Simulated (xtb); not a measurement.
**doublet C2H7NOSi−: GFN1-xTB**

Wanted: energy and one-electron properties of doublet C2H7NOSi−. Input form: a Python script.

The results are computed with xtb 6.7.1.

6 further runs of the same task are left out: 6 set aside as unsound or not needed.

## Step 1: Starting point

The species is C2H7NOSi− (12 atoms), meant as a doublet with charge -1. As SMILES of the parent species, `C/N=C(/O)[SiH3]`. Geometry: embedded from SMILES. This is one conformer, not always the lowest. That shape belongs to the parent species and isn't relaxed for this state.

Bond lengths: C1–N2 1.459 Å, N2–C3 1.302 Å, C3–O4 1.391 Å, C3–Si5 1.857 Å, C1–H6 1.111 Å, C1–H7 1.111 Å, C1–H8 1.109 Å, O4–H9 1.013 Å, Si5–H10 1.470 Å, Si5–H11 1.470 Å, Si5–H12 1.470 Å. Some angles: C1–N2–C3 125.4°, N2–C3–O4 119.3°, N2–C3–Si5 123.0°, O4–C3–Si5 117.7°, N2–C1–H6 110.2°, N2–C1–H7 110.2°, N2–C1–H8 109.1°, C3–O4–H9 121.1°, C3–Si5–H10 109.5°, C3–Si5–H11 109.5°.

## Step 2: The charge distribution at GFN1-xTB

Contents of conf.xyz:

```xyz
12

C     -1.596860   -0.778555   -0.136652
N     -0.911042    0.375419   -0.708479
C      0.306525    0.743896   -0.431077
O      0.836086    1.869553   -1.053099
Si     1.389680   -0.168290    0.769620
H     -1.050839   -1.712106   -0.389235
H     -1.675048   -0.669657    0.965837
H     -2.619938   -0.839729   -0.560869
H      0.290585    2.406282   -1.717287
H      0.755162   -0.175329    2.096010
H      2.696651    0.499755    0.857745
H      1.579040   -1.551239    0.307487
```

Contents of calc.py:

```python
from pathlib import Path
import subprocess as sp
from rdkit import Chem
from rdkit.Chem import AllChem

smiles = "CN=C(O)[SiH3]"
molecule = Chem.AddHs(Chem.MolFromSmiles(smiles))
params = AllChem.ETKDGv3()
params.randomSeed = 427
AllChem.EmbedMolecule(molecule, params)
AllChem.UFFOptimizeMolecule(molecule)
Path("conf.xyz").write_text(Chem.MolToXYZBlock(molecule))

cmd = ["xtb", "conf.xyz", "--vfukui", "--molden", "--gfn", "1", "--acc", "0.001", "--chrg", "-1", "-u", "1", "--parallel", "1"]
with open("xtb.out", "w") as log:
    sp.run(cmd, stdout=log, stderr=sp.DEVNULL)
print(open("xtb.out").read())
```

Started as:

```
$ python calc.py
```

What it wrote:

```text
* xtb version 6.7.1
[...]
          :  # basis functions                  40          :
[...]
          :  # electrons                        31          :
[...]
          :  Hamiltonian                  GFN1-xTB          :
[...]
          :  net charge                         -1          :
          :  unpaired electrons                  1          :
[...]
   *** convergence criteria satisfied after 16 iterations ***
[...]
         ::                     SUMMARY                     ::
         :::::::::::::::::::::::::::::::::::::::::::::::::::::
         :: total energy             -17.883775362290 Eh    ::
         :: gradient norm              0.137563669276 Eh/a0 ::
         :: HOMO-LUMO gap              1.570653297074 eV    ::
         ::.................................................::
         :: SCC energy               -18.024682954853 Eh    ::
         :: -> electrostatic           0.167692425406 Eh    ::
         :: repulsion energy           0.144928630506 Eh    ::
         :: dispersion energy         -0.004021037943 Eh    ::
         :: halogen bond corr.         0.000000000000 Eh    ::
         :: add. restraining           0.000000000000 Eh    ::
         :: total charge              -1.000000000000 e     ::
         :::::::::::::::::::::::::::::::::::::::::::::::::::::
[...]
        16        1.0000           -0.0541952              -1.4747 (HOMO)
        17                          0.0035252               0.0959 (LUMO)
[...]
     #   Z sym  total        # sym  WBO       # sym  WBO       # sym  WBO
 ---------------------------------------------------------------------------
     1   6 C    3.996 --     2 N    1.004     8 H    0.988     6 H    0.970
                             7 H    0.970
     2   7 N    2.757 --     3 C    1.383     1 C    1.004     5 Si   0.199
     3   6 C    3.751 --     2 N    1.383     5 Si   1.368     4 O    0.913
     4   8 O    1.949 --     3 C    0.913     9 H    0.887
     5  14 Si   4.535 --     3 C    1.368    11 H    0.952    12 H    0.940
                            10 H    0.940     2 N    0.199
     6   1 H    1.018 --     1 C    0.970
     7   1 H    1.018 --     1 C    0.970
     8   1 H    1.042 --     1 C    0.988
     9   1 H    0.938 --     4 O    0.887
    10   1 H    0.991 --     5 Si   0.940
    11   1 H    0.991 --     5 Si   0.952
[...]
          | TOTAL ENERGY              -17.883775362290 Eh   |
          | GRADIENT NORM               0.137563669276 Eh/α |
          | HOMO-LUMO GAP               1.570653297074 eV   |
           -------------------------------------------------
[...]
```

It took 0.44 s on 1 thread of Intel Xeon Platinum 8488C (Sapphire Rapids), shared host.

Atomic charges (e):

```tsv
atom	Mulliken	CM5
C1	+0.097	+0.017
N2	-0.571	-0.757
C3	+0.256	+0.391
O4	-0.576	-0.745
Si5	-0.147	-0.434
H6	-0.015	+0.044
H7	-0.015	+0.044
H8	-0.039	+0.019
H9	+0.293	+0.447
H10	-0.096	-0.012
H11	-0.088	-0.003
H12	-0.096	-0.012
```

## Step 3: Summary of results

Level: GFN1-xTB.

| quantity | value |
| --- | --- |
| total energy | -17.88378 Eh |
| HOMO energy (partly filled) | -1.47 eV |
| LUMO energy | 0.10 eV |
| dispersion energy | -10.56 kJ/mol |
